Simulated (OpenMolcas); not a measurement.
# A workflow on C

Aim: a series of 9 runs (ROHF/def2-SVP, CASSCF(4,4)/def2-SVP, CASPT2(4,4)/def2-SVP, CASPT2[IPEA 0](4,4)/def2-SVP, SC-NEVPT2(4,4)/def2-SVP, PC-NEVPT2(4,4)/def2-SVP, MC-PDFT[tPBE](4,4)/def2-SVP, MC-PDFT[ftPBE](4,4)/def2-SVP, and more) of C. 

The results are computed with OpenMolcas 26.06.

## (1) The energy at ROHF/def2-SVP (run 1)

The input, step1.input:

```
&gateway
baslib
$CurrDir
coord
1
angstrom
C        0.000000       0.000000       0.000000
basis
def2-SVP
group
NoSym
&seward
&scf
uhf
spin
3
prorbitals
1
&rasscf
fileorb
$Project.UnaOrb
spin
3
nactel
2 0 0
inactive
2
ras2
2
outorbitals
Canonical
orblisting
Few
```

The basis set def2-SVP is read from a file made from the Basis Set Exchange's data (not shown).

Command:

```console
$ export MOLCAS_MEM=1860
$ pymolcas step1.input > step1.log
```

Standard output, cut to the lines that bear on the results:

```text
--- Start Module: gateway ---
[...]
--- Stop Module: gateway /rc=_RC_ALL_IS_WELL_ ---
[...]
      Basis functions           14
[...]
--- Start Module: scf ---
[...]
       Convergence after  19 Iterations
[...]
::    Total SCF energy                                -37.6452298613
[...]
      Total spin, S                                     1.0021931278
[...]
--- Stop Module: scf /rc=_RC_ALL_IS_WELL_ ---
--- Start Module: rasscf ---
[...]
      Number of active orbitals                  2
[...]
      Spin quantum number                      1.0
[...]
      Active orbitals                            2
[...]
      Number of CSFs                             1
[...]
      Number of root(s) required                 1
[...]
      Convergence after  7 iterations
[...]
      printout of CI-coefficients larger than  0.05 for root  1
      energy=     -37.641164
      conf/sym  11     Coeff  Weight
             1  uu   1.00000 1.00000
      Natural orbitals and occupation numbers for root  1
      sym 1:   1.000000   1.000000
      ************************************************************************************************************************
      *                                                    Final results                                                     *
[...]
::    RASSCF root number  1 Total energy:    -37.64116365
[...]
      Total electronic charge=    6.000000
      Total            charge=   -0.000000
[...]
      Dipole Moment (debye):
      Origin of the operator (angstrom)=    0.0000    0.0000    0.0000
                   X= -2.6388E-14               Y= -1.7548E-14               Z=  4.8226E-14           Total=  5.7707E-14
      Quadrupole Moment (debye*angstrom):
[...]
--- Stop Module: rasscf /rc=_RC_ALL_IS_WELL_ ---
[...]
```

It took 3.6 s on 1 thread of Intel Xeon Platinum 8259CL at 2.50GHz (Skylake/Cascade Lake), shared host; peak memory 0.37 GiB.

## (2) The C atom: a single-point energy at CASSCF(4,4)/def2-SVP (run 2)

The input, step2.inp:

```
* C CASSCF
&gateway
baslib
$CurrDir
coord
1
angstrom
C        0.000000       0.000000       0.000000
basis
def2-SVP
group
NoSym
&seward
&rasscf
fileorb
$CurrDir/step1.RasOrb
spin
3
nactel
4 0 0
inactive
1
ras2
4
orblisting
Few
orbappear
Compact
```

The basis set def2-SVP is read from a file made from the Basis Set Exchange's data (not shown).

Run the same way, it converges to -37.66003 Eh (log not shown).

Run 3 isn't shown in full; the table further down has it.

## (3) The C atom: a single-point energy at CASPT2[IPEA 0](4,4)/def2-SVP (run 4)

The input, step4.input:

```
* C CASPT2
&GATEWAY
BasLib=$CurrDir
Coord
1
angstrom
C        0.000000       0.000000       0.000000
Basis=def2-SVP
Group=NoSym
&SEWARD
&RASSCF
FileOrb=$CurrDir/step2.RasOrb
Spin=3
Nactel=4 0 0
Inactive=1
Ras2=4
OrbListing=Few
OrbAppear=Compact
&CASPT2
IPEA=0
Imaginary=0.1
Frozen=1
```

The basis set def2-SVP is read from a file made from the Basis Set Exchange's data (not shown).

Run the same way, it converges to -37.70887 Eh (log not shown).

Runs 5 to 8 aren't shown in full; the table further down has their settings and results.

## (4) The C atom: the energy at MRCI(4,4)/def2-SVP (run 9)

The input, step9.inp:

```
&GATEWAY
 BASLIB=$CurrDir
 COORD
 1
 angstrom
 C        0.000000       0.000000       0.000000
 BASIS=def2-SVP
 GROUP=NoSym

&SEWARD

&RASSCF
 FILEORB=$CurrDir/step2.RasOrb
 SPIN=3
 NACTEL=4 0 0
 INACTIVE=1
 RAS2=4
 ORBLISTING=Few
 ORBAPPEAR=Compact

&MOTRA
 LUMORB
 FROZEN=1

&GUGA
 ELECTRONS=4
 SPIN=3
 INACTIVE=0
 ACTIVE=4
 CIALL=1

&MRCI
 SDCI
```

The basis set def2-SVP is read from a file made from the Basis Set Exchange's data (not shown).

Command:

```console
$ export MOLCAS_MEM=1860
$ pymolcas step9.inp > step9.log
```

Standard output, cut to the lines that bear on the results:

```text
--- Start Module: gateway ---
[...]
--- Stop Module: gateway /rc=_RC_ALL_IS_WELL_ ---
[...]
      Basis functions           14
[...]
      Number of active orbitals                  4
[...]
      Spin quantum number                      1.0
[...]
      Active orbitals                            4
[...]
      Number of CSFs                            15
[...]
      Number of root(s) required                 1
[...]
      Convergence after  4 iterations
[...]
      printout of CI-coefficients larger than  0.05 for root  1
      energy=     -37.660035
      conf/sym  1111     Coeff  Weight
             1  2uu0  -0.98803 0.97621
            15  0uu2   0.15424 0.02379
      Natural orbitals and occupation numbers for root  1
      sym 1:   1.952419   1.000000   1.000000   0.047581
      ************************************************************************************************************************
      *                                                    Final results                                                     *
[...]
::    RASSCF root number  1 Total energy:    -37.66003454
[...]
      Dipole Moment (debye):
      Origin of the operator (angstrom)=    0.0000    0.0000    0.0000
                   X= -3.0289E-15               Y=  2.1001E-15               Z= -1.5038E-14           Total=  1.5483E-14
      Quadrupole Moment (debye*angstrom):
[...]
      *** WARNING: Default frozen orbitals is overwritten by user input.
      *** Default values:   1
[...]
--- Start Module: guga ---
[...]
--- Stop Module: guga /rc=_RC_ALL_IS_WELL_ ---
--- Start Module: mrci ---
[...]
       (But an ACPF correction will be computed)
       USE THE DEFAULT ACPF G-VALUE GFAC=  0.50000000000000000
[...]
                      CI ENERGY:   -37.71537334
[...]
                ACPF CORRECTION:    -0.00069641
[...]
      Total electronic charge=    6.000000
      Total            charge=   -0.000000
[...]
     ACPF CORRECTION:     -0.00069641
[...]
  CI State   1     Total energy:    -37.71537334     QDav:     -0.00141057     QACPF:     -0.00069641
[...]
--- Stop Module: mrci /rc=_RC_ALL_IS_WELL_ ---
[...]
```

Wall time 3.3 s (1 thread of Intel Xeon Platinum 8259CL at 2.50GHz (Skylake/Cascade Lake), shared host); peak memory 0.37 GiB.

## (5) Overview of the runs

```csv
run,level,active rule,inactive,energy (Eh),dipole moment (D) of the reference,wall time
1,ROHF/def2-SVP,–,–,-37.641164,0.00,3.6 s
2,"CASSCF(4,4)/def2-SVP",full valence,1,-37.660035,0.00,3.3 s
3,"CASPT2(4,4)/def2-SVP",full valence,1,-37.704552,0.00,2.9 s
4,"CASPT2[IPEA 0](4,4)/def2-SVP",full valence,1,-37.708875,0.00,2.8 s
5,"SC-NEVPT2(4,4)/def2-SVP",full valence,1,-37.703074,0.00,2.4 s
6,"PC-NEVPT2(4,4)/def2-SVP",full valence,1,-37.703142,0.00,2.4 s
7,"MC-PDFT[tPBE](4,4)/def2-SVP",full valence,1,-37.751250,0.00,3.6 s
8,"MC-PDFT[ftPBE](4,4)/def2-SVP",full valence,1,-37.762509,0.00,3.6 s
9,"MRCI(4,4)/def2-SVP",full valence,1,-37.715373,0.00,3.3 s
```

## (6) Results

| quantity | value |
| --- | --- |
| C atom, run 9: total energy | -37.71537 Eh |
| C atom, run 9: dipole moment (CASSCF density) | 0.00 D |

**Reading.** Below the ROHF energy at the same shape and in the same basis (def2-SVP): CASSCF(4,4) -18.9 mEh; CASPT2(4,4) -63.4 mEh; CASPT2[IPEA 0](4,4) -67.7 mEh; SC-NEVPT2(4,4) -61.9 mEh; PC-NEVPT2(4,4) -62.0 mEh; MRCI(4,4) -74.2 mEh. Active-space methods hold only the correlation inside their space unless a perturbation or CI step follows. All runs together took 28 s, the longest 3.6 s.
